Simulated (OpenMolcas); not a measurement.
# A workflow on C6H4F2 (1,4-difluorobenzene)

We compute a single-point energy (HF/ANO-XS-MB), then the energy (CASSCF(4,4)/ANO-XS-VDZP), then a single-point energy (CASPT2(4,4)/ANO-XS-VDZP) of C6H4F2 (1,4-difluorobenzene). 

The calculation is run with OpenMolcas 26.06.

### 1 The molecule

C6H4F2: 12 atoms, total charge 0, spin state singlet. As SMILES, `Fc1ccc(F)cc1`. Geometry: relaxed at GFN2-xTB.

Bond lengths: F1–C2 1.347 Å, C2–C3 1.384 Å, C3–C4 1.383 Å, C4–C5 1.384 Å, C5–F6 1.348 Å, C5–C7 1.384 Å, C2–C8 1.384 Å, C7–C8 1.383 Å, C3–H9 1.078 Å, C4–H10 1.078 Å, C7–H11 1.078 Å, C8–H12 1.078 Å. Some angles: F1–C2–C3 118.9°, F1–C2–C8 118.9°, C3–C2–C8 122.2°, C2–C3–C4 118.9°, C3–C4–C5 118.9°, C4–C5–F6 118.9°, C4–C5–C7 122.2°, F6–C5–C7 118.9°, C5–C7–C8 118.9°, C2–C8–C7 118.9°.

### 2 A single-point energy at HF/ANO-XS-MB (DKH2) (run 1)

The input, step1.inp:

```
&GATEWAY
Coord
12
bohr
F      1.54861166    -2.85305181     3.95451648
C      0.77849157    -1.43386749     1.98612105
C      1.36844517     1.11452267     1.95957040
C      0.57717905     2.57174718    -0.06032006
C     -0.77813253     1.43371631    -1.98661238
F     -1.55004785     2.85513051    -3.95353382
C     -1.36810502    -1.11410693    -1.95985386
C     -0.57617750    -2.57193615     0.06039565
H      2.42956419     1.92570651     3.49869564
H      0.99588567     4.56355631    -0.15544887
H     -2.42850594    -1.92823874    -3.49716496
H     -0.99718958    -4.56319726     0.15363473
Basis=ANO-XS-MB
Group=NoSym
&SEWARD
Relativistic=R02E00
&SCF
PrOrbitals=0
```

Command:

```console
$ export MOLCAS_MEM=1860
$ pymolcas step1.inp > step1.log
```

Log:

```text
--- Start Module: gateway ---
[...]
--- Stop Module: gateway /rc=_RC_ALL_IS_WELL_ ---
--- Start Module: seward ---
[...]
      Basis functions           44
--- Stop Module: seward /rc=_RC_ALL_IS_WELL_ ---
[...]
--- Start Module: scf ---
[...]
       Convergence after  10 Iterations
[...]
::    Total SCF energy                               -427.8747732879
[...]
      Total spin, S                                     0.0000000000
[...]
      Total electronic charge=   58.000000
      Total            charge=   -0.000000
[...]
      Dipole Moment (debye):
      Origin of the operator (angstrom)=   -0.0000    0.0002    0.0000
                   X=  1.0073E-03               Y= -2.0386E-03               Z=  4.9091E-04           Total=  2.3263E-03
      Quadrupole Moment (debye*angstrom):
[...]
--- Stop Module: scf /rc=_RC_ALL_IS_WELL_ ---
[...]
```

Wall time 2.1 s (1 thread of Arm Neoverse V2, shared host); peak memory 0.38 GiB.

### 3 A single-point energy at CASSCF(4,4)/ANO-XS-VDZP (DKH2, RICD fitting) (run 2)

The input, step2.input:

```
>>> EXPORT MOLCAS_PRINT=2

&gateway
  coord
  12
  bohr
  F      1.54861166    -2.85305181     3.95451648
  C      0.77849157    -1.43386749     1.98612105
  C      1.36844517     1.11452267     1.95957040
  C      0.57717905     2.57174718    -0.06032006
  C     -0.77813253     1.43371631    -1.98661238
  F     -1.55004785     2.85513051    -3.95353382
  C     -1.36810502    -1.11410693    -1.95985386
  C     -0.57617750    -2.57193615     0.06039565
  H      2.42956419     1.92570651     3.49869564
  H      0.99588567     4.56355631    -0.15544887
  H     -2.42850594    -1.92823874    -3.49716496
  H     -0.99718958    -4.56319726     0.15363473
  basis = ANO-XS-MB
  group = NoSym

&seward
  relativistic = R02E00

&rasscf
  fileorb = $CurrDir/step1.ScfOrb
  spin = 1
  nactel = 4 0 0
  inactive = 27
  ras2 = 4
  orblisting = Nothing
>>> COPY $Project.RunFile RUNFIL1
>>> COPY $Project.RasOrb INPORB

&gateway
  coord
  12
  bohr
  F      1.54861166    -2.85305181     3.95451648
  C      0.77849157    -1.43386749     1.98612105
  C      1.36844517     1.11452267     1.95957040
  C      0.57717905     2.57174718    -0.06032006
  C     -0.77813253     1.43371631    -1.98661238
  F     -1.55004785     2.85513051    -3.95353382
  C     -1.36810502    -1.11410693    -1.95985386
  C     -0.57617750    -2.57193615     0.06039565
  H      2.42956419     1.92570651     3.49869564
  H      0.99588567     4.56355631    -0.15544887
  H     -2.42850594    -1.92823874    -3.49716496
  H     -0.99718958    -4.56319726     0.15363473
  basis = ANO-XS-VDZP
  group = NoSym
  ricd

&seward
  relativistic = R02E00
>>> COPY $Project.RunFile RUNFIL2

&expbas

&rasscf
  fileorb = $Project.ExpOrb
  spin = 1
  nactel = 4 0 0
  inactive = 27
  ras2 = 4
  orblisting = Nothing
  orbappear = Compact
```

Command:

```console
$ export MOLCAS_MEM=1860
$ pymolcas step2.input > step2.log
```

Log:

```text
--- Start Module: gateway ---
[...]
--- Stop Module: gateway /rc=_RC_ALL_IS_WELL_ ---
[...]
      Basis functions           44
[...]
      Number of active orbitals                  4
[...]
      Spin quantum number                      0.0
[...]
      Active orbitals                            4
[...]
      Number of CSFs                            20
[...]
      Number of root(s) required                 1
[...]
      Convergence after  8 iterations
[...]
      printout of CI-coefficients larger than  0.05 for root  1
      energy=    -427.916904
      conf/sym  1111     Coeff  Weight
             1  2200  -0.96610 0.93334
             6  2020   0.05427 0.00294
             8  2002   0.13716 0.01881
            10  udud  -0.09071 0.00823
            12  0220   0.13682 0.01872
            15  uudd  -0.12179 0.01483
      Natural orbitals and occupation numbers for root  1
      sym 1:   1.933268   1.931043   0.068772   0.066916
      ************************************************************************************************************************
      *                                                    Final results                                                     *
[...]
::    RASSCF root number  1 Total energy:   -427.91690423
[...]
      Basis functions          132
[...]
--- Start Module: expbas ---
[...]
--- Stop Module: expbas /rc=_RC_ALL_IS_WELL_ ---
--- Start Module: rasscf ---
[...]
      Convergence after 10 iterations
[...]
      Natural orbitals and occupation numbers for root  1
      sym 1:   1.941797   1.937560   0.061809   0.058834
      ************************************************************************************************************************
      *                                                    Final results                                                     *
[...]
::    RASSCF root number  1 Total energy:   -428.70701638
[...]
      Total electronic charge=   58.000000
      Total            charge=   -0.000000
[...]
      Dipole Moment (debye):
      Origin of the operator (angstrom)=   -0.0000    0.0002    0.0000
                   X=  8.6542E-04               Y= -2.5659E-03               Z=  7.5249E-04           Total=  2.8105E-03
      Quadrupole Moment (debye*angstrom):
[...]
--- Stop Module: rasscf /rc=_RC_ALL_IS_WELL_ ---
[...]
```

Wall time 12 s (1 thread of Arm Neoverse V2, shared host); peak memory 0.38 GiB.

### 4 A single-point energy at CASPT2(4,4)/ANO-XS-VDZP (DKH2, RICD fitting, ipea shift 0.25 Eh, pt2 variant SS) (run 3)

The input, step3.input:

```
&GATEWAY
  Coord
  12
  bohr
  F      1.54861166    -2.85305181     3.95451648
  C      0.77849157    -1.43386749     1.98612105
  C      1.36844517     1.11452267     1.95957040
  C      0.57717905     2.57174718    -0.06032006
  C     -0.77813253     1.43371631    -1.98661238
  F     -1.55004785     2.85513051    -3.95353382
  C     -1.36810502    -1.11410693    -1.95985386
  C     -0.57617750    -2.57193615     0.06039565
  H      2.42956419     1.92570651     3.49869564
  H      0.99588567     4.56355631    -0.15544887
  H     -2.42850594    -1.92823874    -3.49716496
  H     -0.99718958    -4.56319726     0.15363473
  Basis = ANO-XS-VDZP
  Group = NoSym
  RICD

&SEWARD
  Relativistic = R02E00

&RASSCF
  FileOrb = $CurrDir/step2.RasOrb
  Spin = 1
  Nactel = 4 0 0
  Inactive = 27
  Ras2 = 4
  OrbListing = Nothing
  OrbAppear = Compact

&CASPT2
  Imaginary = 0.2
```

Command:

```console
$ export MOLCAS_MEM=1860
$ pymolcas step3.input > step3.log
```

Log:

```text
--- Start Module: gateway ---
[...]
--- Stop Module: gateway /rc=_RC_ALL_IS_WELL_ ---
[...]
      Basis functions          132
[...]
--- Start Module: rasscf ---
[...]
      Number of active orbitals                  4
[...]
      Spin quantum number                      0.0
[...]
      Active orbitals                            4
[...]
      Number of CSFs                            20
[...]
      Number of root(s) required                 1
[...]
      Convergence after  4 iterations
[...]
      printout of CI-coefficients larger than  0.05 for root  1
      energy=    -428.707016
      conf/sym  1111     Coeff  Weight
             1  2200  -0.96990 0.94070
             6  2020   0.06240 0.00389
             8  2002   0.12783 0.01634
            10  udud  -0.07332 0.00538
            12  0220   0.12658 0.01602
            15  uudd  -0.12063 0.01455
      Natural orbitals and occupation numbers for root  1
      sym 1:   1.941798   1.937559   0.061808   0.058835
      ************************************************************************************************************************
      *                                                    Final results                                                     *
[...]
::    RASSCF root number  1 Total energy:   -428.70701638
[...]
      Total electronic charge=   58.000000
      Total            charge=   -0.000000
[...]
      Dipole Moment (debye):
      Origin of the operator (angstrom)=   -0.0000    0.0002    0.0000
                   X=  8.5921E-04               Y= -2.5692E-03               Z=  7.4282E-04           Total=  2.8090E-03
      Quadrupole Moment (debye*angstrom):
[...]
--- Stop Module: rasscf /rc=_RC_ALL_IS_WELL_ ---
[...]
--- Start Module: caspt2 ---
[...]
      E2 (Variational):          -1.0802060085
      Total energy:            -429.7872223927
[...]
      Reference weight:           0.75782
[...]
::    CASPT2 Root  1     Total energy:   -429.78722239
[...]
--- Stop Module: caspt2 /rc=_RC_ALL_IS_WELL_ ---
[...]
```

Run time: 11 s. Hardware: 1 thread of Arm Neoverse V2, shared host; peak memory 0.16 GiB.

### 5 What came out

| quantity | value |
| --- | --- |
| run 1, HF/ANO-XS-MB: total energy | -427.87477 Eh |
| run 1, HF/ANO-XS-MB: dipole moment | 0.00 D |
| run 1, HF/ANO-XS-MB: HOMO energy | -12.59 eV |
| run 1, HF/ANO-XS-MB: LUMO energy | 0.26 eV |
| run 1, HF/ANO-XS-MB: HOMO–LUMO gap | 12.85 eV |
| run 2, CASSCF(4,4)/ANO-XS-VDZP: total energy | -428.70702 Eh |
| run 2, CASSCF(4,4)/ANO-XS-VDZP: dipole moment (CASSCF density) | 0.00 D |
| run 3, CASPT2(4,4)/ANO-XS-VDZP: total energy | -429.78722 Eh |
| run 3, CASPT2(4,4)/ANO-XS-VDZP: dipole moment (CASSCF density) | 0.00 D |

Mulliken charges (run 1, HF/ANO-XS-MB) run from -0.38 on F1 to +0.32 on C2; they depend strongly on the basis. Mulliken charges (run 2, CASSCF(4,4)/ANO-XS-VDZP) run from -0.28 on F6 to +0.33 on C2; they depend strongly on the basis.
